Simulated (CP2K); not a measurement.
# IPEA1-xTB run of C2H4AlFO (SMILES C=[C](F)[AlH][OH])

Aim: the energy change on altering one bond length of C2H4AlFO at IPEA1-xTB, from 2 runs. 

Program for the calculation: CP2K 2026.2.

4 further runs of the same task are left out: 1 that didn't finish, 3 set aside as unsound or not needed.

### 1 The structure to begin with

C2H4AlFO has 9 atoms, charge 0, and is taken as a singlet. SMILES: `C=[C](F)[AlH][OH]`. Geometry: a GFN2-xTB relaxation, a rough one for these elements and not checked as a minimum. This is one conformer, not always the lowest.

Bond lengths: C1–C2 1.323 Å, C2–F3 1.395 Å, C2–Al4 1.987 Å, Al4–O5 1.635 Å, C1–H6 1.075 Å, C1–H7 1.080 Å, Al4–H8 1.516 Å, O5–H9 0.947 Å. Angles: C1–C2–F3 117.4°, C1–C2–Al4 150.5°, F3–C2–Al4 92.1°, C2–Al4–O5 127.6°, C2–C1–H6 119.6°, C2–C1–H7 122.8°, C2–Al4–H8 113.0°, O5–Al4–H8 119.4°, Al4–O5–H9 177.9°, H6–C1–H7 117.6°.

### 2 Energy and gradient at IPEA1-xTB

mol.inp reads:

```
&GLOBAL
  PROJECT mol
  RUN_TYPE ENERGY_FORCE
  PRINT_LEVEL MEDIUM
&END GLOBAL

&FORCE_EVAL
  METHOD QUICKSTEP
  &DFT
    CHARGE 0
    MULTIPLICITY 1
    &QS
      METHOD XTB
      EPS_DEFAULT 1.0E-10
      &XTB
        GFN_TYPE TBLITE
        &TBLITE
          METHOD IPEA1
        &END TBLITE
        CHECK_ATOMIC_CHARGES F
      &END XTB
    &END QS
    &POISSON
      PERIODIC NONE
      POISSON_SOLVER ANALYTIC
    &END POISSON
    &SCF
      SCF_GUESS ATOMIC
      EPS_SCF 1.0E-07
      MAX_SCF 150
      ADDED_MOS 4
      &DIAGONALIZATION
        ALGORITHM STANDARD
      &END DIAGONALIZATION
      &MIXING
        METHOD DIRECT_P_MIXING
        ALPHA 0.4
      &END MIXING
      &SMEAR ON
        METHOD FERMI_DIRAC
        ELECTRONIC_TEMPERATURE [K] 300
      &END SMEAR
    &END SCF
    &PRINT
      &MOMENTS
        PERIODIC F
        REFERENCE COM
        MAX_MOMENT 1
      &END MOMENTS
      &MO ON
        ENERGIES T
        OCCUPATION_NUMBERS T
        NDIGITS 6
        &EACH
          QS_SCF 0
        &END EACH
        ADD_LAST NUMERIC
      &END MO
      &HIRSHFELD OFF
      &END HIRSHFELD
    &END PRINT
  &END DFT
  &SUBSYS
    &CELL
      ABC [angstrom] 21.6 18.1 20.2
      PERIODIC NONE
    &END CELL
    &COORD
      UNIT bohr
      C      3.0202926    -0.6071501    -1.9103052
      C      1.4371745    -0.5580361     0.0235460
      F      2.2939574    -1.5343442     2.3165397
      Al    -1.9184500     0.2913013     1.4778792
      O     -4.2991269     1.6534726     0.0544619
      H      2.4319830     0.1312604    -3.7097403
      H      4.9127588    -1.3568423    -1.7699364
      H     -2.1653049    -0.4539311     4.2324952
      H     -5.7132657     2.4342885    -0.7149401
    &END COORD
    &TOPOLOGY
      &CENTER_COORDINATES
      &END CENTER_COORDINATES
    &END TOPOLOGY
  &END SUBSYS
  &PRINT
    &FORCES ON
    &END FORCES
  &END PRINT
&END FORCE_EVAL
```

On the command line:

```sh
$ OMP_NUM_THREADS=1 cp2k.psmp mol.inp > mol.out
```

What it wrote (excerpt; [...] marks lines left out):

```text
CP2K| version string:                                       CP2K version 2026.2
[...]
 GLOBAL| Method name                                                        CP2K
[...]
 GLOBAL| Run type                                                   ENERGY_FORCE
[...]
                             - Atoms:                                          9
[...]
                             - Spherical basis functions:                     37
[...]
 Number of electrons:                                                         28
[...]
  *** SCF run converged in    19 steps ***
[...]
  Fermi energy:                                                -0.28268663130299
[...]
 TB_DIPOLE| Moment [Debye]         -0.54866159       0.65152142      -1.54461041
 TB_DIPOLE| Derivative [a.u.]       0.00000000       0.00000000       0.00000000
[...]
 ENERGY| Total FORCE_EVAL ( QS ) energy [hartree]            -18.511566366388962
 FORCES| Atomic forces [hartree/bohr]
 FORCES|   Atom     x               y               z               |f|
 FORCES|      1  1.76341163E-03 -1.99837712E-03  5.91378493E-03   6.48660033E-03
 FORCES|      2 -2.61077696E-02  7.04907202E-03  9.79864271E-03   2.87631439E-02
 FORCES|      3  1.02586396E-02 -3.35680051E-03 -1.81637617E-03   1.09456393E-02
 FORCES|      4  1.57908594E-02 -9.16629738E-03  9.52312101E-03   2.05927677E-02
 FORCES|      5  4.43916822E-03 -1.46304747E-03 -8.62348307E-04   4.75293246E-03
 FORCES|      6  4.86713119E-04  1.25600685E-03 -5.46706401E-03   5.63056230E-03
 FORCES|      7  2.63962789E-03 -4.43578745E-04 -2.36201763E-03   3.56980738E-03
 FORCES|      8 -9.64104570E-04  3.28681540E-03 -9.50347381E-03   1.01019141E-02
 FORCES|      9 -8.30654573E-03  4.83620695E-03 -5.22426873E-03   1.09398621E-02
 FORCES| Sum     1.94289029E-16  1.02348685E-16 -2.94902991E-16
 FORCES| Total atomic force                                       3.67683633E-16
[...]
```

It took 0.3 s on 1 thread of Arm Neoverse V1, shared host.

### 3 The distorted shape, same level

run.inp reads:

```
&FORCE_EVAL
  METHOD QUICKSTEP
  &DFT
    &QS
      METHOD XTB
      EPS_DEFAULT 1.0E-10
      &XTB
        GFN_TYPE TBLITE
        &TBLITE
          METHOD IPEA1
        &END TBLITE
        CHECK_ATOMIC_CHARGES F
      &END XTB
    &END QS
    &POISSON
      PERIODIC NONE
      POISSON_SOLVER ANALYTIC
    &END POISSON
    &SCF
      SCF_GUESS ATOMIC
      EPS_SCF 1.0E-07
      MAX_SCF 150
      ADDED_MOS 4
      &DIAGONALIZATION
        ALGORITHM STANDARD
      &END DIAGONALIZATION
      &MIXING
        METHOD DIRECT_P_MIXING
        ALPHA 0.4
      &END MIXING
      &SMEAR ON
        METHOD FERMI_DIRAC
        ELECTRONIC_TEMPERATURE [K] 300
      &END SMEAR
    &END SCF
    &PRINT
      &MOMENTS
        PERIODIC F
        REFERENCE COM
        MAX_MOMENT 1
      &END MOMENTS
      &MO ON
        ENERGIES T
        OCCUPATION_NUMBERS T
        NDIGITS 6
        &EACH
          QS_SCF 0
        &END EACH
        ADD_LAST NUMERIC
      &END MO
      &HIRSHFELD OFF
      &END HIRSHFELD
    &END PRINT
  &END DFT
  &SUBSYS
    &CELL
      ABC 22.4 18.5 20.2
      PERIODIC NONE
    &END CELL
    &COORD
      UNIT bohr
      C      4.4486855    -1.4244453    -1.0562624
      C      2.8655675    -1.3753313     0.8775888
      F      3.7223504    -2.3516394     3.1705825
      Al    -0.4900570    -0.5259939     2.3319220
      O     -4.2991269     1.6534726     0.0544619
      H      3.8603760    -0.6860348    -2.8556974
      H      6.3411518    -2.1741375    -0.9158936
      H     -0.7369119    -1.2712263     5.0865380
      H     -5.7132657     2.4342885    -0.7149401
    &END COORD
    &TOPOLOGY
      &CENTER_COORDINATES
      &END CENTER_COORDINATES
    &END TOPOLOGY
  &END SUBSYS
  &PRINT
    &FORCES ON
    &END FORCES
  &END PRINT
&END FORCE_EVAL

&GLOBAL
  PROJECT_NAME run
  RUN_TYPE ENERGY_FORCE
  PRINT_LEVEL MEDIUM
&END GLOBAL
```

On the command line:

```sh
$ OMP_NUM_THREADS=1 cp2k.psmp -i run.inp -o run.out
```

What it wrote (excerpt; [...] marks lines left out):

```text
CP2K| version string:                                       CP2K version 2026.2
[...]
 GLOBAL| Method name                                                        CP2K
[...]
 GLOBAL| Run type                                                   ENERGY_FORCE
[...]
                             - Atoms:                                          9
[...]
                             - Spherical basis functions:                     37
[...]
 Number of electrons:                                                         28
[...]
  *** SCF run converged in    26 steps ***
[...]
  Fermi energy:                                                -0.33721082543467
[...]
 TB_DIPOLE| Moment [Debye]          3.16353374      -1.22998308      -0.10059111
 TB_DIPOLE| Derivative [a.u.]       0.00000000       0.00000000       0.00000000
[...]
 ENERGY| Total FORCE_EVAL ( QS ) energy [hartree]            -18.369906938861352
 FORCES| Atomic forces [hartree/bohr]
 FORCES|   Atom     x               y               z               |f|
 FORCES|      1 -4.40227973E-03  7.41276513E-04  4.58670716E-03   6.40058124E-03
 FORCES|      2 -1.63382825E-02  4.35956303E-03  7.07247804E-03   1.83293538E-02
 FORCES|      3 -7.58047994E-03  4.58797697E-03 -6.45690303E-03   1.09637952E-02
 FORCES|      4 -3.29842635E-02  2.06022345E-02 -2.52182326E-02   4.63505443E-02
 FORCES|      5  7.62452117E-02 -4.20339817E-02  4.10222915E-02   9.62445652E-02
 FORCES|      6  4.42601205E-04  1.21502313E-03 -5.21470166E-03   5.37264278E-03
 FORCES|      7  1.44620534E-03 -4.88871403E-04 -7.82300431E-04   1.71537142E-03
 FORCES|      8 -9.96612948E-03  8.11285198E-03 -1.36964360E-02   1.87812264E-02
 FORCES|      9 -6.86258317E-03  2.90392707E-03 -1.31290297E-03   7.56647569E-03
 FORCES| Sum    -2.28983499E-16 -1.69135539E-17  1.18611718E-16
 FORCES| Total atomic force                                       2.58434229E-16
[...]
```

Run time: 0.32 s. Hardware: 1 thread of Arm Neoverse V1, shared host.

### 4 Summary of results

Level: IPEA1-xTB.

| quantity | value |
| --- | --- |
| first shape: total energy | -18.51157 Eh |
| first shape: dipole moment (from atomic charges alone) | 1.76 D |
| first shape: HOMO energy | -11.78 eV |
| first shape: LUMO energy | -6.80 eV |
| first shape: HOMO–LUMO gap | 4.98 eV |
| first shape: largest force on an atom | 1.479 eV/Å |
| distorted shape: total energy | -18.36991 Eh |
| distorted shape: dipole moment (from atomic charges alone) | 3.40 D |
| distorted shape: HOMO energy | -10.68 eV |
| distorted shape: LUMO energy | -8.28 eV |
| distorted shape: HOMO–LUMO gap | 2.40 eV |
| distorted shape: largest force on an atom | 4.949 eV/Å |
| energy change with the Al4–O5 bond stretched from 1.635 to 2.616 Å | 3.855 eV |

In words: With the Al4–O5 bond stretched from 1.635 to 2.616 Å the energy rises by 3.85 eV (89 kcal/mol). The first shape isn't relaxed at this level, so the change isn't measured from a minimum. The largest force (first shape) is 1.48 eV/Å: the shape isn't a stationary point for this species at this level. The dipole (first shape) comes from point charges on the atoms alone, without atomic dipoles, so it is partial. The dipole (distorted shape) comes from point charges on the atoms alone, without atomic dipoles, so it is partial.
